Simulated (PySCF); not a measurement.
# CBr₃⁺: relaxation and vibrations of the singlet

The task is one start of a wider search on CBr₃⁺: the singlet, built as trigonal pyramidal. It is relaxed, tested by its Hessian and followed downhill if it is a saddle.

Program: PySCF 2.14.0. Level of theory: PBE0, basis C def2-SVP, Br def2-SVP, no relativity, density fitting. These are calculated values, not measurements.

**1. Where the work starts**

4 atoms, charge 1, spin multiplicity 1.

Bond lengths: C1–Br2 1.852 Å, C1–Br3 1.852 Å, C1–Br4 1.852 Å. Angles: Br2–C1–Br3 99.8°, Br2–C1–Br4 99.8°, Br3–C1–Br4 99.8°.

Coordinates in bohr (charge 1 multiplicity 1):
```
C     0.0000    0.0000    0.0000
Br    3.0905    0.0000    1.6433
Br   -1.5452    2.6764    1.6433
Br   -1.5452   -2.6764    1.6433
```

**2. The SCF at the typed geometry**

The steps below are one call of a driver around PySCF. For each, scf.py gives the equivalent set-up of the SCF; relaxations use the driver's own optimiser. After this first run the driver tries any further starts and a stability analysis.

Contents of scf.py:

```python
from pyscf import gto, scf, dft
mol = gto.M(atom='''
C      0.000000     0.000000     0.000000
Br     1.635400     0.000000     0.869600
Br    -0.817700     1.416300     0.869600
Br    -0.817700    -1.416300     0.869600''',
    basis={'C': 'def2-SVP', 'Br': 'def2-SVP'},
    charge=1, spin=0)
mf = dft.RKS(mol, xc='PBE0')
mf.grids.atom_grid = (50, 194)
aux = {'C': 'def2-universal-JKFIT', 'Br': 'def2-universal-JKFIT'}
mf = mf.density_fit(auxbasis=aux)
mf.conv_tol = 1e-08
mf.diis_space = 10
mf.max_cycle = 60
mf.init_guess = 'minao'
mf.verbose = 4
mf.kernel()
```

Command:

```bash
$ OMP_NUM_THREADS=2 python axn.py task.json out
```

Log:

```text
init E= -7756.04681789756
  HOMO = -0.282150212202025  LUMO = -0.220712440140191  gap/eV = 1.67181
cycle= 1 E= -7757.98010558547  delta_E= -1.93  |g|= 0.78  |ddm|= 2.78
  HOMO = -0.54704907040135  LUMO = -0.523302421280524  gap/eV = 0.64618
cycle= 2 E= -7756.64892326478  delta_E= 1.33  |g|= 2.37  |ddm|= 3.41
  HOMO = -0.510526212422661  LUMO = -0.476987847348798  gap/eV = 0.91263
cycle= 3 E= -7758.16107467614  delta_E= -1.51  |g|= 0.197  |ddm|= 3.07
  HOMO = -0.494503878890842  LUMO = -0.444589084720996  gap/eV = 1.35825
cycle= 4 E= -7758.16606929623  delta_E= -0.00499  |g|= 0.111  |ddm|= 0.241
  HOMO = -0.501034020477393  LUMO = -0.441567236676637  gap/eV = 1.61817
cycle= 5 E= -7758.16843248933  delta_E= -0.00236  |g|= 0.0231  |ddm|= 0.0823
  HOMO = -0.500828439459121  LUMO = -0.439814226985759  gap/eV = 1.66028
cycle= 6 E= -7758.1685615246  delta_E= -0.000129  |g|= 0.00797  |ddm|= 0.0179
  HOMO = -0.500774340923995  LUMO = -0.439409944450327  gap/eV = 1.66981
cycle= 7 E= -7758.16857915622  delta_E= -1.76e-05  |g|= 0.000816  |ddm|= 0.00789
  HOMO = -0.500673830222687  LUMO = -0.439354992101827  gap/eV = 1.66857
cycle= 8 E= -7758.16857929584  delta_E= -1.4e-07  |g|= 0.000264  |ddm|= 0.000918
  HOMO = -0.500682282254132  LUMO = -0.439346324318397  gap/eV = 1.66904
cycle= 9 E= -7758.16857931462  delta_E= -1.88e-08  |g|= 6.2e-05  |ddm|= 0.000319
  HOMO = -0.500681512652079  LUMO = -0.439345138770538  gap/eV = 1.66905
cycle= 10 E= -7758.16857931561  delta_E= -9.95e-10  |g|= 2.71e-05  |ddm|= 0.000143
  HOMO = -0.500679723981793  LUMO = -0.439345457523166  gap/eV = 1.66899
Extra cycle  E= -7758.16857931507  delta_E= 5.44e-10  |g|= 4.99e-05  |ddm|= 0.000125
converged SCF energy = -7758.16857931507
```

This step, with its further starts and checks, needed 9.8 s of wall time on 2 threads of Arm Neoverse V1, shared host.

The test of internal stability found no lower closed-shell solution.

**3. Relaxation: trigonal pyramidal start, singlet**

The program finds C3v symmetry in the start, which this walk keeps. The walk stops when the largest gradient is under 0.0003 Eh/bohr and the energy has settled too.

scf.py, as its differences from that of step 2:

```diff
@@ -3,4 +3,4 @@
-C      0.000000     0.000000     0.000000
-Br     1.635400     0.000000     0.869600
-Br    -0.817700     1.416300     0.869600
-Br    -0.817700    -1.416300     0.869600''',
+C      0.000000    -0.000000    -0.827650
+Br     1.635401    -0.000001     0.041950
+Br    -0.817700     1.416299     0.041950
+Br    -0.817701    -1.416298     0.041950''',
@@ -16 +15,0 @@
-mf.init_guess = 'minao'
```

The optimiser's trace:

```
step   energy (Eh)  change (kJ/mol)  largest symmetric gradient (Eh/bohr)
   0  -7758.168579             0.00                               0.13541
   1  -7758.257091          -232.39                               0.09477
   2  -7758.301897          -350.02                               0.04617
   3  -7758.312240          -377.18                               0.01293
   4  -7758.313495          -380.48                               0.00755
   5  -7758.313809          -381.30                               0.00036
   6  -7758.313810          -381.30                               0.00002
```

The walk took 28 s.

Positions (Å) and forces (eV/Å) along the way:

```
step 0
C    0.000   0.000  -0.828   0.005   0.000   6.963
Br   1.635   0.000   0.042   3.766   0.000  -2.324
Br  -0.818   1.416   0.042  -1.886   3.262  -2.320
Br  -0.818  -1.416   0.042  -1.886  -3.262  -2.320
step 1
C    0.000   0.000  -0.616   0.000   0.000   4.873
Br   1.739   0.000  -0.029   1.118   0.000  -1.626
Br  -0.869   1.506  -0.029  -0.559   0.968  -1.624
Br  -0.869  -1.506  -0.029  -0.559  -0.968  -1.624
step 3
C    0.000   0.000  -0.228  -0.002   0.000   0.616
Br   1.829   0.000  -0.158  -0.664   0.000  -0.205
Br  -0.914   1.584  -0.158   0.333  -0.576  -0.205
Br  -0.914  -1.584  -0.158   0.333   0.576  -0.205
step 6
C    0.000   0.000  -0.175  -0.001   0.000  -0.001
Br   1.807   0.000  -0.175   0.000   0.000   0.000
Br  -0.904   1.565  -0.175   0.000   0.000   0.000
Br  -0.904  -1.565  -0.175   0.000   0.000   0.000
```

It settles in D3h symmetry, 381.3 kJ/mol below the start, after 6 steps: C–Br 1.807 Å (×3); Br–C–Br 120.0° (×3).

**4. Frequencies**

The point is checked on the finer grid, and tightened if its gradient asks for it. 

scf.py, as its differences from that of step 3:

```diff
@@ -3,4 +3,4 @@
-C      0.000000    -0.000000    -0.827650
-Br     1.635401    -0.000001     0.041950
-Br    -0.817700     1.416299     0.041950
-Br    -0.817701    -1.416298     0.041950''',
+C     -0.000000    -0.000000     0.000000
+Br     1.807436    -0.000001    -0.000000
+Br    -0.903717     1.565286    -0.000000
+Br    -0.903719    -1.565285     0.000000''',
@@ -10 +10 @@
-mf.grids.atom_grid = (50, 194)
+mf.grids.atom_grid = (75, 302)
@@ -13 +13 @@
-mf.conv_tol = 1e-08
+mf.conv_tol = 1e-10
```

The driver hands on the density of the step before, so the log starts near convergence.

SCF at the final geometry:

```text
init E= -7758.31392057801
  HOMO = -0.516950349430053  LUMO = -0.356960643954649  gap/eV = 4.35354
cycle= 1 E= -7758.31392057804  delta_E= -2.18e-11  |g|= 4.13e-06  |ddm|= 9.86e-06
  HOMO = -0.516950353944515  LUMO = -0.356960455656079  gap/eV = 4.35355
Extra cycle  E= -7758.31392057803  delta_E= 9.09e-12  |g|= 6.39e-06  |ddm|= 1.5e-05
converged SCF energy = -7758.31392057803
```

The whole step took 36 s.

Geometry: D3h; C–Br 1.807 Å (×3); Br–C–Br 120.0° (×3).

Modes, for the most abundant isotopes:

```csv
symmetry,ω (cm⁻¹),IR (km/mol)
e',187,0.1
a1',334,0.0
a2'',446,2.4
e',919,469
```

All wavenumbers are real: a minimum.

Constants and moments:

| Item | Value |
| --- | --- |
| Dipole moment about the centre of mass | 0.00 D |
| Highest occupied level | -14.07 eV |
| Lowest empty level | -9.71 eV |
| Rotational constants | 0.04359, 0.04359, 0.0218 cm⁻¹ |
| Zero-point energy | 17.9 kJ/mol |
| Principal polarisabilities | 30.7, 75.2, 75.2 bohr³ |
| Principal traceless quadrupole moments about the centre of mass | -11.15, 5.58, 5.58 D Å |
| Entropy at 298.15 K and 1 bar | 317.0 J/(mol K) |
| Heat capacity Cp at 298.15 K | 65.2 J/(mol K) |
| Enthalpy at 298.15 K above 0 K | 14.93 kJ/mol |
| Rotational symmetry number | 6 |

Charges (e) and bond orders:

```tsv
atom	Mulliken	Löwdin	polar tensor	Mayer order to C1
C1	-0.19	-0.32	1.08	–
Br2,3,4	0.40	0.44	-0.03	1.32
```

Mulliken populations on C1: s 3.26, p 2.87, d 0.06.

**5. Summary of results**

```
                            quantity                                      value
                             minimum                               singlet, D3h
                            geometry     C–Br 1.807 Å (×3); Br–C–Br 120.0° (×3)
                  wavenumbers (cm⁻¹)  187 (e'), 334 (a1'), 446 (a2''), 919 (e')
      dipole moment (centre of mass)                                     0.00 D
highest occupied, lowest empty level                           -14.07, -9.71 eV
           polar-tensor charge of C1                                    +1.08 e
                   zero-point energy                                17.9 kJ/mol
                 entropy at 298.15 K                            317.0 J/(mol K)
```

In words: From C3v at the start the molecule goes to a D3h minimum. In the infrared the band at 919 cm⁻¹ (e') leads. Only this shape and spin were tried, so other structures or states may lie lower.

The search up to here took 74 s.
